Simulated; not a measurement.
# SiTe2 (CdCl2 (3R octahedral) bulk): from bands to localised orbitals, part 4 of 4

Where do the localised orbitals of SiTe2 (CdCl2 (3R octahedral) bulk) sit, how far are they spread, and how do the settings change that? Plan: PBE, anion s p, 6×6×6; PBE, anion s p, 4×4×4; PBE, anion s p, 8×8×8; PBE, anion p, 6×6×6; PBE, all s p, disentangled, 6×6×6; PBE, cation s and anion p, disentangled, 6×6×6; r2SCAN, anion s p, 6×6×6; r2SCAN, all s p, disentangled, 6×6×6; r2SCAN, anion p, 6×6×6 (level, trial orbitals, Wannier mesh).

Plane waves, PAW; no spin-orbit coupling unless a run is so named. The steps go on from the part before.

**11. All runs side by side**

| run | functions | total spread (Å²) | invariant part (Å²) | mean spread (Å²) | largest miss of a band (eV) | time |
| --- | --- | --- | --- | --- | --- | --- |
| PBE, anion s p, 6×6×6 | 8 | 18.722 | 16.662 | 2.340 | 0.23 | 5.9 s |
| PBE, anion s p, 4×4×4 | 8 | 16.997 | 14.882 | 2.125 | 0.36 | 3.6 s |
| PBE, anion s p, 8×8×8 | 8 | 19.420 | 17.472 | 2.428 | 0.13 | 9.9 s |
| PBE, anion p, 6×6×6 | 6 | 20.587 | 19.819 | 3.431 | 1.75 | 5.4 s |
| PBE, all s p, disentangled, 6×6×6 | 12 | 20.307 | 16.552 | 1.692 | 1.49 | 18 s |
| PBE, cation s and anion p, disentangled, 6×6×6 | 7 | 23.801 | 22.248 | 3.400 | 0.37 | 11 s |
| r2SCAN, anion s p, 6×6×6 | 8 | 17.861 | 15.923 | 2.233 | 0.22 | 9.9 s |
| r2SCAN, all s p, disentangled, 6×6×6 | 12 | 20.310 | 16.546 | 1.693 | 1.45 | 17 s |
| r2SCAN, anion p, 6×6×6 | 6 | 20.201 | 19.440 | 3.367 | 1.74 | 9.5 s |

**12. Summary of results**

What follows sums up all 4 parts.

```
                                                    quantity                                 value
                         total spread, PBE, anion s p, 6×6×6             18.72 Å² over 8 functions
                         total spread, PBE, anion s p, 4×4×4             17.00 Å² over 8 functions
                         total spread, PBE, anion s p, 8×8×8             19.42 Å² over 8 functions
                           total spread, PBE, anion p, 6×6×6             20.59 Å² over 6 functions
             total spread, PBE, all s p, disentangled, 6×6×6            20.31 Å² over 12 functions
total spread, PBE, cation s and anion p, disentangled, 6×6×6             23.80 Å² over 7 functions
                      total spread, r2SCAN, anion s p, 6×6×6             17.86 Å² over 8 functions
          total spread, r2SCAN, all s p, disentangled, 6×6×6            20.31 Å² over 12 functions
                        total spread, r2SCAN, anion p, 6×6×6             20.20 Å² over 6 functions
                                    centres of the first set  0.48 to 1.03 Å from the nearest atom
```

In words: With PBE, anion s p, 6×6×6 the 8 functions move off the atoms, with a mean spread of 2.34 Å²; 89 % of the total is gauge invariant. The total spread goes from 17.00 Å² on 4×4×4 to 19.42 Å² on 8×8×8: finite differences in k understate it on coarse meshes, while the largest miss of a band goes from 0.36 to 0.13 eV. On one set and mesh the functional gives 18.72 (PBE), 17.86 (r2SCAN) Å². The disentangled models miss some band by up to 1.5 eV, which may lie outside their frozen windows.

Cost: 9 timed runs behind this (inputs of 3 atoms) took 3.6 to 18 s of wall time each (median 9.9 s), on 4 threads of Arm Neoverse V1. Launch command: `dft run input.yaml --threads 4 --pin off --max-ram 3686MiB --backend cpu --events-out ev --progress --plain --runs-dir out`. The hosts were shared, so the times are rough. The program was a development build.
